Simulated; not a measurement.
Working through vertical energies of changing the electron count of BH7NSbSi, SMILES N[B]([SiH3])[SbH2]

Program: an electronic-structure code, Python API.

Notebook, run cell by cell (the value of a cell's last expression is shown):

**Cell 1**
```python
import dft as az
```

**Cell 2**
```python
SETTINGS = {
    "basis_set": "def2-SVPD",
    "xc": "r2scan0",
}
```

**Cell 3**
```python
def energy(molecule, charge=0, unpaired=0):
    calc = molecule.calculation().basis(gaussian=SETTINGS["basis_set"]).functional(SETTINGS["xc"])
    if charge:
        calc = calc.charge(charge)
    if unpaired:
        calc = calc.spin("collinear", total=unpaired)
    return calc.run(threads=1, backend="cpu").report["free_energy_ev"]

molecule = (
    az.Crystal.molecule()
    .atom("N", (-0.7676, 1.7661, 0.1083))
    .atom("B", (-0.1516, 0.4677, -0.172))
    .atom("Si", (0.3135, -0.6786, 1.2969))
    .atom("Sb", (0.3723, -0.1703, -2.268))
    .atom("H", (-1.0127, 2.2458, -0.8463))
    .atom("H", (-1.74, 1.6243, 0.5387))
    .atom("H", (1.8262, -0.9006, 1.2926))
    .atom("H", (-0.311, -1.9514, 1.1705))
    .atom("H", (-0.033, -0.0236, 2.6202))
    .atom("H", (1.9357, -0.6519, -1.7913))
    .atom("H", (-0.3664, -1.7844, -1.9289))
)
```

**Cell 4**
```python
# delta-SCF style differences, no relaxation
parent = energy(molecule, 0, 0)
cation = energy(molecule, 1, 1)
print(f"E(N)   = {parent:.5f} eV")
print(f"E(N-1) = {cation:.5f} eV  (1 unpaired)")
print(f"vertical ionisation energy {cation - parent:.3f} eV")
anion = energy(molecule, -1, 1)
print(f"E(N+1) = {anion:.5f} eV  (1 unpaired)")
print(f"vertical electron affinity {parent - anion:.3f} eV" + ("" if anion < parent else " (unbound in this basis)"))
print(f"fundamental gap IP - EA = {cation + anion - 2 * parent:.3f} eV")
```
Output:
```text
E(N)   = -16690.12656 eV
E(N-1) = -16681.72317 eV  (1 unpaired)
vertical ionisation energy 8.403 eV
E(N+1) = -16690.51530 eV  (1 unpaired)
vertical electron affinity 0.389 eV
fundamental gap IP - EA = 8.015 eV
```

At this unrelaxed geometry removing an electron costs 8.40 eV and adding one releases 0.39 eV.

Total energies depend on the basis set; only differences at equal settings carry meaning. The geometry is a force-field or estimated start, not a minimum of this method, and the basis set is short of its limit. All parts are taken at fixed geometry, without zero-point energy. At an unrelaxed start these energies can be a whole eV from those at the minimum, and a small affinity can change sign. def2 sets replace the cores of elements past krypton by effective core potentials. The whole script took 81 s on 1 thread of Arm Neoverse V2 (shared host), peak memory 0.61 GiB.

(Lines on the test bed's own set-up are left out of the output.)
